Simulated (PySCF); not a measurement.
# CH₇BGaN: core binding energies at several levels of theory, part 2 of 2

PySCF 2.14.0. Atoms count from 0.

### 7 Core holes by ΔSCF: HF, X2C

The job: settings as JSON, then the geometry in Å.

```
{"job": {"kind": "xps", "xc": "HF"}, "charge": 0, "multiplicity": 1}
B     -0.431316     0.661490     1.325096
N     -0.040504     0.062304     0.116387
C     -1.029093    -0.278086    -0.899182
Ga     1.767801    -0.302269    -0.156350
H     -1.602517     0.907406     1.532486
H      0.411939     0.929179     2.153739
H     -0.550972    -0.674738    -1.808161
H     -1.733192    -1.043515    -0.534605
H     -1.621192     0.603545    -1.191848
H      2.766596     0.104951     0.967228
H      2.098242    -0.995094    -1.523942
```

With the program's defaults for keys left out, this is: delta-SCF UKS HF, pcX-2 on the ionised atom, pcseg-1 elsewhere, spin-free X2C.

Log:

```text
ground state, core basis on atom 0 (B), 135 functions
  cycle   1  E = -2059.21175851  |g| = 3.42e-01
  cycle   2  E = -2059.25632291  |g| = 1.11e-01
  cycle   3  E = -2059.26020047  |g| = 5.15e-02
  cycle   4  E = -2059.26092281  |g| = 9.90e-03
  cycle   5  E = -2059.26095101  |g| = 2.62e-03
  cycle   6  E = -2059.26095424  |g| = 6.16e-04
  cycle   7  E = -2059.26095452  |g| = 1.77e-04
  E(ground) = -2059.26095452 Eh
hole in B 1s of atom 0
  cycle   1  E = -2051.67568676  |g| = 1.15e+00
  cycle   2  E = -2051.96889194  |g| = 5.11e-01
  cycle   3  E = -2052.07111232  |g| = 1.56e-01
  cycle   4  E = -2052.08144160  |g| = 5.09e-02
  cycle   5  E = -2052.08319953  |g| = 1.96e-02
  cycle   6  E = -2052.14676794  |g| = 4.83e-01
  cycle   7  E = -2052.10856220  |g| = 1.85e-01
  cycle   8  E = -2052.08479184  |g| = 2.04e-02
  cycle   9  E = -2052.08568286  |g| = 2.05e-02
  cycle  10  E = -2052.08599719  |g| = 2.13e-02
  cycle  11  E = -2052.08693859  |g| = 2.53e-02
  cycle  12  E = -2052.10051101  |g| = 2.27e-01
  cycle  13  E = -2052.09704824  |g| = 2.40e-01
  cycle  14  E = -2052.09813361  |g| = 1.66e-01
  cycle  15  E = -2052.09738652  |g| = 1.47e-01
  cycle  16  E = -2052.08858010  |g| = 1.42e-01
  cycle  17  E = -2052.08899140  |g| = 1.09e-01
  cycle  18  E = -2052.08485681  |g| = 4.48e-02
  cycle  19  E = -2052.07975372  |g| = 3.95e-02
  cycle  20  E = -2052.07983997  |g| = 3.91e-02
  cycle  21  E = -2052.08194576  |g| = 3.34e-02
  cycle  22  E = -2052.07882496  |g| = 2.22e-02
  cycle  23  E = -2052.08083175  |g| = 3.78e-02
  cycle  24  E = -2052.07960288  |g| = 4.09e-02
  cycle  25  E = -2052.07997129  |g| = 3.67e-02
  cycle  26  E = -2052.08365544  |g| = 7.11e-02
  cycle  27  E = -2052.08312954  |g| = 6.57e-02
  cycle  28  E = -2052.13708301  |g| = 5.12e-01
  cycle  29  E = -2052.07967730  |g| = 3.38e-02
  cycle  30  E = -2052.07758195  |g| = 4.44e-02
  cycle  31  E = -2052.07930132  |g| = 6.12e-02
  cycle  32  E = -2052.07890399  |g| = 6.04e-02
  cycle  33  E = -2052.07992927  |g| = 5.01e-02
  cycle  34  E = -2052.08027084  |g| = 3.03e-02
  cycle  35  E = -2052.07742313  |g| = 4.49e-02
  cycle  36  E = -2052.07837593  |g| = 3.07e-02
  cycle  37  E = -2052.08747153  |g| = 1.16e-01
  cycle  38  E = -2052.07632389  |g| = 6.70e-02
  cycle  39  E = -2052.08283856  |g| = 8.24e-02
  cycle  40  E = -2052.07903950  |g| = 6.70e-02
  cycle  41  E = -2052.07877592  |g| = 6.08e-02
  cycle  42  E = -2052.08043097  |g| = 8.65e-02
  cycle  43  E = -2052.07868852  |g| = 8.47e-02
  cycle  44  E = -2052.07854434  |g| = 8.46e-02
  cycle  45  E = -2052.07916677  |g| = 8.98e-02
  cycle  46  E = -2052.07441911  |g| = 9.42e-02
  cycle  47  E = -2052.07537902  |g| = 1.24e-01
  cycle  48  E = -2052.11099969  |g| = 2.72e-01
  cycle  49  E = -2052.07786189  |g| = 9.75e-02
  cycle  50  E = -2052.07748129  |g| = 8.73e-02
hole again with damping 0.5
  cycle   1  E = -2051.67568676  |g| = 1.15e+00
  cycle   2  E = -2051.96889194  |g| = 5.11e-01
  cycle   3  E = -2052.07768711  |g| = 9.38e-02
  cycle   4  E = -2052.08124333  |g| = 4.31e-02
  cycle   5  E = -2052.08214225  |g| = 2.79e-02
  cycle   6  E = -2052.08316253  |g| = 1.88e-02
  cycle   7  E = -2052.08428548  |g| = 1.87e-02
  cycle   8  E = -2052.14556267  |g| = 4.76e-01
  cycle   9  E = -2052.10495527  |g| = 1.58e-01
  cycle  10  E = -2052.09070057  |g| = 4.98e-02
  cycle  11  E = -2052.15896950  |g| = 5.70e-01
  cycle  12  E = -2052.09226718  |g| = 5.52e-02
  cycle  13  E = -2052.09266967  |g| = 3.72e-02
  cycle  14  E = -2052.07587497  |g| = 2.44e-01
  cycle  15  E = -2052.08800845  |g| = 1.53e-01
  cycle  16  E = -2052.08749838  |g| = 1.47e-01
  cycle  17  E = -2052.08871639  |g| = 1.29e-01
  cycle  18  E = -2052.08973338  |g| = 1.15e-01
  cycle  19  E = -2052.09073839  |g| = 1.21e-01
  cycle  20  E = -2052.15731057  |g| = 4.84e-01
  cycle  21  E = -2052.10637762  |g| = 6.08e-02
  cycle  22  E = -2052.09185650  |g| = 8.74e-02
  cycle  23  E = -2052.09269689  |g| = 7.72e-02
  cycle  24  E = -2052.09323739  |g| = 6.55e-02
  cycle  25  E = -2052.09311136  |g| = 6.71e-02
  cycle  26  E = -2052.09325119  |g| = 6.62e-02
  cycle  27  E = -2052.09376153  |g| = 5.91e-02
  cycle  28  E = -2052.09441465  |g| = 4.74e-02
  cycle  29  E = -2052.09541494  |g| = 3.75e-02
  cycle  30  E = -2052.09857544  |g| = 2.54e-02
  cycle  31  E = -2052.09763963  |g| = 2.38e-02
  cycle  32  E = -2052.09786807  |g| = 2.38e-02
  cycle  33  E = -2052.09768962  |g| = 2.45e-02
  cycle  34  E = -2052.09779124  |g| = 2.27e-02
  cycle  35  E = -2052.09742711  |g| = 2.00e-02
  cycle  36  E = -2052.09661009  |g| = 1.63e-02
  cycle  37  E = -2052.09578156  |g| = 1.52e-02
  cycle  38  E = -2052.09525939  |g| = 1.94e-02
  cycle  39  E = -2052.09542804  |g| = 2.25e-02
  cycle  40  E = -2052.09492994  |g| = 1.08e-02
  cycle  41  E = -2052.09487614  |g| = 3.56e-03
  cycle  42  E = -2052.09489153  |g| = 2.02e-03
  cycle  43  E = -2052.09487894  |g| = 1.78e-03
  cycle  44  E = -2052.09487940  |g| = 4.40e-04
  E(ion) = -2052.09487940 Eh   <S^2> = 1.2469   hole on atom = 1.000   binding energy = 194.999 eV
ground state, core basis on atom 1 (N), 135 functions
  cycle   1  E = -2059.28120179  |g| = 3.22e-02
  cycle   2  E = -2059.28131598  |g| = 7.58e-03
  cycle   3  E = -2059.28132510  |g| = 4.83e-03
  cycle   4  E = -2059.28132979  |g| = 3.93e-04
  E(ground) = -2059.28132979 Eh
hole in N 1s of atom 1
  cycle   1  E = -2043.72829671  |g| = 1.86e+00
  cycle   2  E = -2044.10507149  |g| = 1.12e+00
  cycle   3  E = -2044.44895958  |g| = 1.16e-01
  cycle   4  E = -2044.45412837  |g| = 2.34e-02
  cycle   5  E = -2044.45475248  |g| = 1.26e-02
  cycle   6  E = -2044.45501002  |g| = 5.32e-03
  cycle   7  E = -2044.45505965  |g| = 1.82e-03
  cycle   8  E = -2044.45506505  |g| = 5.74e-04
  cycle   9  E = -2044.45506560  |g| = 1.84e-04
  E(ion) = -2044.45506560 Eh   <S^2> = 0.7813   hole on atom = 1.000   binding energy = 403.443 eV
ground state, core basis on atom 2 (C), 135 functions
  cycle   1  E = -2059.26532381  |g| = 3.32e-02
  cycle   2  E = -2059.26543224  |g| = 1.72e-02
  cycle   3  E = -2059.26549066  |g| = 3.57e-03
  cycle   4  E = -2059.26549376  |g| = 5.15e-04
  cycle   5  E = -2059.26549387  |g| = 1.93e-04
  E(ground) = -2059.26549387 Eh
hole in C 1s of atom 2
  cycle   1  E = -2048.00669701  |g| = 1.49e+00
  cycle   2  E = -2048.35962261  |g| = 7.65e-01
  cycle   3  E = -2048.55101610  |g| = 1.08e-01
  cycle   4  E = -2048.55605829  |g| = 2.32e-02
  cycle   5  E = -2048.55669630  |g| = 1.58e-02
  cycle   6  E = -2048.55712409  |g| = 9.60e-03
  cycle   7  E = -2048.55734768  |g| = 3.26e-03
  cycle   8  E = -2048.55737458  |g| = 8.80e-04
  cycle   9  E = -2048.55737600  |g| = 3.37e-04
  E(ion) = -2048.55737600 Eh   <S^2> = 0.7911   hole on atom = 1.000   binding energy = 291.383 eV
```

Wall time 32 s (1 thread of Arm Neoverse V2, shared host); peak memory 0.54 GiB.

The holes in one table. −ε is the ground-state orbital energy:

| hole | stands for | environment | ΔSCF (eV) | −ε (eV) | ⟨S²⟩ |
| --- | --- | --- | --- | --- | --- |
| B1s on B0 | B0 | boron bonded to N, 2 H | 195.00 (doubtful) | 206.4 | 1.247 |
| N1s on N1 | N1 | nitrogen bonded to C, B, Ga | 403.44 | 423.2 | 0.781 |
| C1s on C2 | C2 | methyl carbon bonded to N | 291.38 | 306.4 | 0.791 |

Doubtful: the ion did not converge, its hole moved, or its ⟨S²⟩ is well above 0.75.

### 8 X-ray photoelectron lines: SCAN, X2C

Same as in step 7 but for these lines:

```diff
@@ -1,2 +1,2 @@
-{"job": {"kind": "xps", "xc": "HF"}, "charge": 0, "multiplicity": 1}
+{"job": {"kind": "xps", "basis": "pcX-1"}, "charge": 0, "multiplicity": 1}
 B     -0.431316     0.661490     1.325096
```

Level: delta-SCF UKS SCAN, pcX-1 on the ionised atom, pcseg-1 elsewhere, spin-free X2C.

Log:

```text
ground state, core basis on atom 0 (B), 114 functions
  cycle   1  E = -2061.54416315  |g| = 4.28e-01
  cycle   2  E = -2061.39842641  |g| = 8.42e-01
  cycle   3  E = -2061.59016210  |g| = 1.53e-01
  cycle   4  E = -2061.59578279  |g| = 4.24e-02
  cycle   5  E = -2061.59628733  |g| = 9.35e-03
  cycle   6  E = -2061.59631232  |g| = 2.49e-03
  cycle   7  E = -2061.59631330  |g| = 1.24e-03
  cycle   8  E = -2061.59631539  |g| = 2.25e-04
  E(ground) = -2061.86025371 Eh
hole in B 1s of atom 0
  cycle   1  E = -2054.00940491  |g| = 1.16e+00
  cycle   2  E = -2052.06826168  |g| = 1.78e+00
  cycle   3  E = -2054.14534715  |g| = 6.31e-01
  cycle   4  E = -2054.36502580  |g| = 3.44e-01
  cycle   5  E = -2054.38230760  |g| = 2.85e-01
  cycle   6  E = -2054.42387755  |g| = 3.48e-02
  cycle   7  E = -2054.42496108  |g| = 1.51e-02
  cycle   8  E = -2054.42545072  |g| = 1.14e-02
  cycle   9  E = -2054.42577289  |g| = 8.92e-03
  cycle  10  E = -2054.42604425  |g| = 6.29e-03
  cycle  11  E = -2054.42618961  |g| = 3.39e-03
  cycle  12  E = -2054.42622011  |g| = 1.13e-03
  cycle  13  E = -2054.42622382  |g| = 3.76e-04
  E(ion) = -2054.69016630 Eh   <S^2> = 0.9328   hole on atom = 1.000   binding energy = 195.108 eV
ground state, core basis on atom 1 (N), 114 functions
  cycle   1  E = -2061.59815156  |g| = 3.43e-02
  cycle   2  E = -2061.59744627  |g| = 6.41e-02
  cycle   3  E = -2061.59832760  |g| = 6.73e-03
  cycle   4  E = -2061.59833892  |g| = 3.03e-03
  cycle   5  E = -2061.59834047  |g| = 2.65e-04
  E(ground) = -2061.85894720 Eh
hole in N 1s of atom 1
  cycle   1  E = -2046.01242915  |g| = 1.87e+00
  cycle   2  E = -2045.16242762  |g| = 2.19e+00
  cycle   3  E = -2046.67307019  |g| = 4.33e-01
  cycle   4  E = -2046.73545475  |g| = 1.02e-01
  cycle   5  E = -2046.73961122  |g| = 1.82e-02
  cycle   6  E = -2046.73977348  |g| = 6.64e-03
  cycle   7  E = -2046.73979995  |g| = 1.77e-03
  cycle   8  E = -2046.73980252  |g| = 9.41e-04
  cycle   9  E = -2046.73980323  |g| = 1.16e-04
  E(ion) = -2046.99953437 Eh   <S^2> = 0.7676   hole on atom = 1.000   binding energy = 404.345 eV
ground state, core basis on atom 2 (C), 114 functions
  cycle   1  E = -2061.59540965  |g| = 4.26e-02
  cycle   2  E = -2061.59468413  |g| = 6.98e-02
  cycle   3  E = -2061.59574718  |g| = 1.21e-02
  cycle   4  E = -2061.59577693  |g| = 5.29e-03
  cycle   5  E = -2061.59578408  |g| = 3.46e-04
  E(ground) = -2061.85821063 Eh
hole in C 1s of atom 2
  cycle   1  E = -2050.32686110  |g| = 1.50e+00
  cycle   2  E = -2049.41788701  |g| = 1.93e+00
  cycle   3  E = -2050.80407927  |g| = 4.08e-01
  cycle   4  E = -2050.84431312  |g| = 2.89e-01
  cycle   5  E = -2050.88030668  |g| = 7.11e-02
  cycle   6  E = -2050.88237943  |g| = 1.77e-02
  cycle   7  E = -2050.88258746  |g| = 4.44e-03
  cycle   8  E = -2050.88261135  |g| = 2.04e-03
  cycle   9  E = -2050.88261485  |g| = 8.70e-04
  cycle  10  E = -2050.88261650  |g| = 2.63e-04
  E(ion) = -2051.14404872 Eh   <S^2> = 0.7709   hole on atom = 1.000   binding energy = 291.547 eV
```

Run time: 16 s. Hardware: 1 thread of Arm Neoverse V2, shared host; peak memory 0.54 GiB.

The holes in one table. −ε is the ground-state orbital energy:

| hole | stands for | environment | ΔSCF (eV) | −ε (eV) | ⟨S²⟩ |
| --- | --- | --- | --- | --- | --- |
| B1s on B0 | B0 | boron bonded to N, 2 H | 195.11 (doubtful) | 179.5 | 0.933 |
| N1s on N1 | N1 | nitrogen bonded to C, B, Ga | 404.35 | 385.9 | 0.768 |
| C1s on C2 | C2 | methyl carbon bonded to N | 291.55 | 274.3 | 0.771 |

Doubtful: the ion did not converge, its hole moved, or its ⟨S²⟩ is well above 0.75.

### 9 X-ray photoelectron lines: SCAN, X2C

Same as in step 8 but for these lines:

```diff
@@ -1,2 +1,2 @@
-{"job": {"kind": "xps", "basis": "pcX-1"}, "charge": 0, "multiplicity": 1}
+{"job": {"kind": "xps", "basis": "def2-TZVP"}, "charge": 0, "multiplicity": 1}
 B     -0.431316     0.661490     1.325096
```

Method: delta-SCF UKS SCAN, def2-TZVP on the ionised atom, pcseg-1 elsewhere, spin-free X2C.

Log:

```text
ground state, core basis on atom 0 (B), 121 functions
  cycle   1  E = -2061.55450372  |g| = 4.37e-01
  cycle   2  E = -2061.39782489  |g| = 8.68e-01
  cycle   3  E = -2061.60216376  |g| = 1.58e-01
  cycle   4  E = -2061.60810080  |g| = 4.53e-02
  cycle   5  E = -2061.60867434  |g| = 1.06e-02
  cycle   6  E = -2061.60871092  |g| = 2.96e-03
  cycle   7  E = -2061.60871299  |g| = 1.34e-03
  cycle   8  E = -2061.60871291  |g| = 2.49e-04
  E(ground) = -2061.87261996 Eh
hole in B 1s of atom 0
  cycle   1  E = -2054.01820972  |g| = 1.14e+00
  cycle   2  E = -2052.13749325  |g| = 1.63e+00
  cycle   3  E = -2054.03628761  |g| = 7.37e-01
  cycle   4  E = -2054.35830589  |g| = 3.35e-01
  cycle   5  E = -2054.37566137  |g| = 3.01e-01
  cycle   6  E = -2054.42147323  |g| = 3.98e-02
  cycle   7  E = -2054.42277343  |g| = 1.43e-02
  cycle   8  E = -2054.42324685  |g| = 1.04e-02
  cycle   9  E = -2054.42365413  |g| = 8.42e-03
  cycle  10  E = -2054.42398030  |g| = 5.93e-03
  cycle  11  E = -2054.42409329  |g| = 2.43e-03
  cycle  12  E = -2054.42412835  |g| = 1.30e-03
  cycle  13  E = -2054.42412964  |g| = 6.24e-04
  cycle  14  E = -2054.42413036  |g| = 2.75e-04
  E(ion) = -2054.68863288 Eh   <S^2> = 0.9246   hole on atom = 1.000   binding energy = 195.486 eV
ground state, core basis on atom 1 (N), 121 functions
  cycle   1  E = -2061.62676186  |g| = 1.68e-02
  cycle   2  E = -2061.62668085  |g| = 2.34e-02
  cycle   3  E = -2061.62680219  |g| = 7.73e-03
  cycle   4  E = -2061.62681471  |g| = 2.05e-03
  cycle   5  E = -2061.62681691  |g| = 3.57e-04
  E(ground) = -2061.88748287 Eh
hole in N 1s of atom 1
  cycle   1  E = -2046.03884912  |g| = 1.82e+00
  cycle   2  E = -2045.22280583  |g| = 2.02e+00
  cycle   3  E = -2046.64906549  |g| = 5.08e-01
  cycle   4  E = -2046.74506994  |g| = 1.03e-01
  cycle   5  E = -2046.74952474  |g| = 1.91e-02
  cycle   6  E = -2046.74972900  |g| = 3.97e-03
  cycle   7  E = -2046.74973873  |g| = 1.50e-03
  cycle   8  E = -2046.74973946  |g| = 8.06e-04
  cycle   9  E = -2046.74974085  |g| = 1.94e-04
  E(ion) = -2047.00873940 Eh   <S^2> = 0.7670   hole on atom = 1.000   binding energy = 404.871 eV
ground state, core basis on atom 2 (C), 121 functions
  cycle   1  E = -2061.61392383  |g| = 2.29e-02
  cycle   2  E = -2061.61361467  |g| = 4.14e-02
  cycle   3  E = -2061.61402079  |g| = 5.66e-03
  cycle   4  E = -2061.61402730  |g| = 1.74e-03
  cycle   5  E = -2061.61403096  |g| = 4.67e-04
  E(ground) = -2061.87689580 Eh
hole in C 1s of atom 2
  cycle   1  E = -2050.34415910  |g| = 1.46e+00
  cycle   2  E = -2049.47501200  |g| = 1.80e+00
  cycle   3  E = -2050.79050610  |g| = 4.43e-01
  cycle   4  E = -2050.85026833  |g| = 2.85e-01
  cycle   5  E = -2050.88512184  |g| = 6.71e-02
  cycle   6  E = -2050.88701773  |g| = 1.92e-02
  cycle   7  E = -2050.88725806  |g| = 4.54e-03
  cycle   8  E = -2050.88728156  |g| = 2.32e-03
  cycle   9  E = -2050.88728667  |g| = 8.83e-04
  cycle  10  E = -2050.88728911  |g| = 3.46e-04
  E(ion) = -2051.14881284 Eh   <S^2> = 0.7697   hole on atom = 1.000   binding energy = 291.926 eV
```

Wall time 18 s (1 thread of Arm Neoverse V2, shared host); peak memory 0.54 GiB.

The holes in one table. −ε is the ground-state orbital energy:

| hole | stands for | environment | ΔSCF (eV) | −ε (eV) | ⟨S²⟩ |
| --- | --- | --- | --- | --- | --- |
| B1s on B0 | B0 | boron bonded to N, 2 H | 195.49 (doubtful) | 179.6 | 0.925 |
| N1s on N1 | N1 | nitrogen bonded to C, B, Ga | 404.87 | 386.0 | 0.767 |
| C1s on C2 | C2 | methyl carbon bonded to N | 291.93 | 274.3 | 0.770 |

Doubtful: the ion did not converge, its hole moved, or its ⟨S²⟩ is well above 0.75.

### 10 X-ray photoelectron lines: SCAN, non-relativistic

Same as in step 9 but for these lines:

```diff
@@ -1,2 +1,2 @@
-{"job": {"kind": "xps", "basis": "def2-TZVP"}, "charge": 0, "multiplicity": 1}
+{"job": {"kind": "xps", "x2c": false}, "charge": 0, "multiplicity": 1}
 B     -0.431316     0.661490     1.325096
```

Method: delta-SCF UKS SCAN, pcX-2 on the ionised atom, pcseg-1 elsewhere, non-relativistic.

Log:

```text
ground state, core basis on atom 0 (B), 135 functions
  cycle   1  E = -2046.36150604  |g| = 4.58e-01
  cycle   2  E = -2046.20347595  |g| = 8.79e-01
  cycle   3  E = -2046.41182125  |g| = 1.74e-01
  cycle   4  E = -2046.41903124  |g| = 4.77e-02
  cycle   5  E = -2046.41966696  |g| = 1.13e-02
  cycle   6  E = -2046.41970610  |g| = 3.15e-03
  cycle   7  E = -2046.41970419  |g| = 1.43e-03
  cycle   8  E = -2046.41970579  |g| = 3.12e-04
  E(ground) = -2046.68369238 Eh
hole in B 1s of atom 0
  cycle   1  E = -2038.83086341  |g| = 1.16e+00
  cycle   2  E = -2036.85590978  |g| = 1.82e+00
  cycle   3  E = -2038.99220692  |g| = 6.06e-01
  cycle   4  E = -2039.19271116  |g| = 3.39e-01
  cycle   5  E = -2039.20890566  |g| = 2.80e-01
  cycle   6  E = -2039.24873007  |g| = 3.47e-02
  cycle   7  E = -2039.24983200  |g| = 1.55e-02
  cycle   8  E = -2039.25032800  |g| = 1.19e-02
  cycle   9  E = -2039.25067614  |g| = 9.35e-03
  cycle  10  E = -2039.25094392  |g| = 6.46e-03
  cycle  11  E = -2039.25108242  |g| = 3.55e-03
  cycle  12  E = -2039.25112230  |g| = 1.21e-03
  cycle  13  E = -2039.25112706  |g| = 4.04e-04
  E(ion) = -2039.51481535 Eh   <S^2> = 0.9375   hole on atom = 1.000   binding energy = 195.075 eV
ground state, core basis on atom 1 (N), 135 functions
  cycle   1  E = -2046.43987438  |g| = 4.53e-02
  cycle   2  E = -2046.43980121  |g| = 2.25e-02
  cycle   3  E = -2046.43970025  |g| = 3.14e-02
  cycle   4  E = -2046.43992638  |g| = 4.24e-03
  cycle   5  E = -2046.43993277  |g| = 5.03e-04
  cycle   6  E = -2046.43993242  |g| = 1.11e-04
  E(ground) = -2046.69996216 Eh
hole in N 1s of atom 1
  cycle   1  E = -2030.85992944  |g| = 1.87e+00
  cycle   2  E = -2030.00266890  |g| = 2.22e+00
  cycle   3  E = -2031.53062395  |g| = 4.14e-01
  cycle   4  E = -2031.58717805  |g| = 1.05e-01
  cycle   5  E = -2031.59144989  |g| = 1.91e-02
  cycle   6  E = -2031.59161794  |g| = 7.45e-03
  cycle   7  E = -2031.59164937  |g| = 2.09e-03
  cycle   8  E = -2031.59165193  |g| = 1.07e-03
  cycle   9  E = -2031.59165134  |g| = 1.80e-04
  E(ion) = -2031.85031133 Eh   <S^2> = 0.7684   hole on atom = 1.000   binding energy = 404.080 eV
ground state, core basis on atom 2 (C), 135 functions
  cycle   1  E = -2046.42578888  |g| = 4.28e-02
  cycle   2  E = -2046.42544480  |g| = 4.34e-02
  cycle   3  E = -2046.42573781  |g| = 2.60e-02
  cycle   4  E = -2046.42589794  |g| = 2.35e-03
  cycle   5  E = -2046.42590129  |g| = 5.69e-04
  cycle   6  E = -2046.42589958  |g| = 6.85e-05
  E(ground) = -2046.68824240 Eh
hole in C 1s of atom 2
  cycle   1  E = -2035.15744642  |g| = 1.50e+00
  cycle   2  E = -2034.21732465  |g| = 1.97e+00
  cycle   3  E = -2035.64235845  |g| = 3.97e-01
  cycle   4  E = -2035.67935085  |g| = 2.84e-01
  cycle   5  E = -2035.71408828  |g| = 7.30e-02
  cycle   6  E = -2035.71618532  |g| = 1.82e-02
  cycle   7  E = -2035.71639275  |g| = 5.74e-03
  cycle   8  E = -2035.71642069  |g| = 2.27e-03
  cycle   9  E = -2035.71642874  |g| = 1.16e-03
  cycle  10  E = -2035.71642664  |g| = 3.00e-04
  E(ion) = -2035.97771150 Eh   <S^2> = 0.7715   hole on atom = 1.000   binding energy = 291.448 eV
```

Run time: 19 s. Hardware: 1 thread of Arm Neoverse V2, shared host; peak memory 0.54 GiB.

The holes in one table. −ε is the ground-state orbital energy:

| hole | stands for | environment | ΔSCF (eV) | −ε (eV) | ⟨S²⟩ |
| --- | --- | --- | --- | --- | --- |
| B1s on B0 | B0 | boron bonded to N, 2 H | 195.08 (doubtful) | 179.6 | 0.938 |
| N1s on N1 | N1 | nitrogen bonded to C, B, Ga | 404.08 | 385.8 | 0.768 |
| C1s on C2 | C2 | methyl carbon bonded to N | 291.45 | 274.3 | 0.772 |

Doubtful: the ion did not converge, its hole moved, or its ⟨S²⟩ is well above 0.75.

### 11 Summary of results

The summary covers parts 1 to 2.

| quantity | value |
| --- | --- |
| rotational constants (main isotopes) | 9.09, 3.12, 2.36 GHz |
| N1s binding energies, SCAN/pcX-2 | N1 404.29 eV |
| C1s binding energies, SCAN/pcX-2 | C2 291.55 eV |
| B1s binding energies, B3LYP/pcX-2 | B0 195.44 eV |
| N1s binding energies, B3LYP/pcX-2 | N1 404.15 eV |
| C1s binding energies, B3LYP/pcX-2 | C2 291.63 eV |
| B1s binding energies, PBE0/pcX-2 | B0 194.73 eV |
| N1s binding energies, PBE0/pcX-2 | N1 403.74 eV |
| C1s binding energies, PBE0/pcX-2 | C2 291.04 eV |
| B1s binding energies, PBE/pcX-2 | B0 194.32 eV |
| N1s binding energies, PBE/pcX-2 | N1 403.54 eV |
| C1s binding energies, PBE/pcX-2 | C2 290.68 eV |
| N1s binding energies, HF/pcX-2 | N1 403.44 eV |
| C1s binding energies, HF/pcX-2 | C2 291.38 eV |
| N1s binding energies, SCAN/pcX-1 | N1 404.35 eV |
| C1s binding energies, SCAN/pcX-1 | C2 291.55 eV |
| N1s binding energies, SCAN/def2-TZVP | N1 404.87 eV |
| C1s binding energies, SCAN/def2-TZVP | C2 291.93 eV |
| N1s binding energies, SCAN/pcX-2, non-relativistic | N1 404.08 eV |
| C1s binding energies, SCAN/pcX-2, non-relativistic | C2 291.45 eV |

**Reading.** Relaxing lowered the energy by 0.146 eV in 6 steps; the close pair that moved most is N1–Ga3, from 1.921 to 1.865 Å.
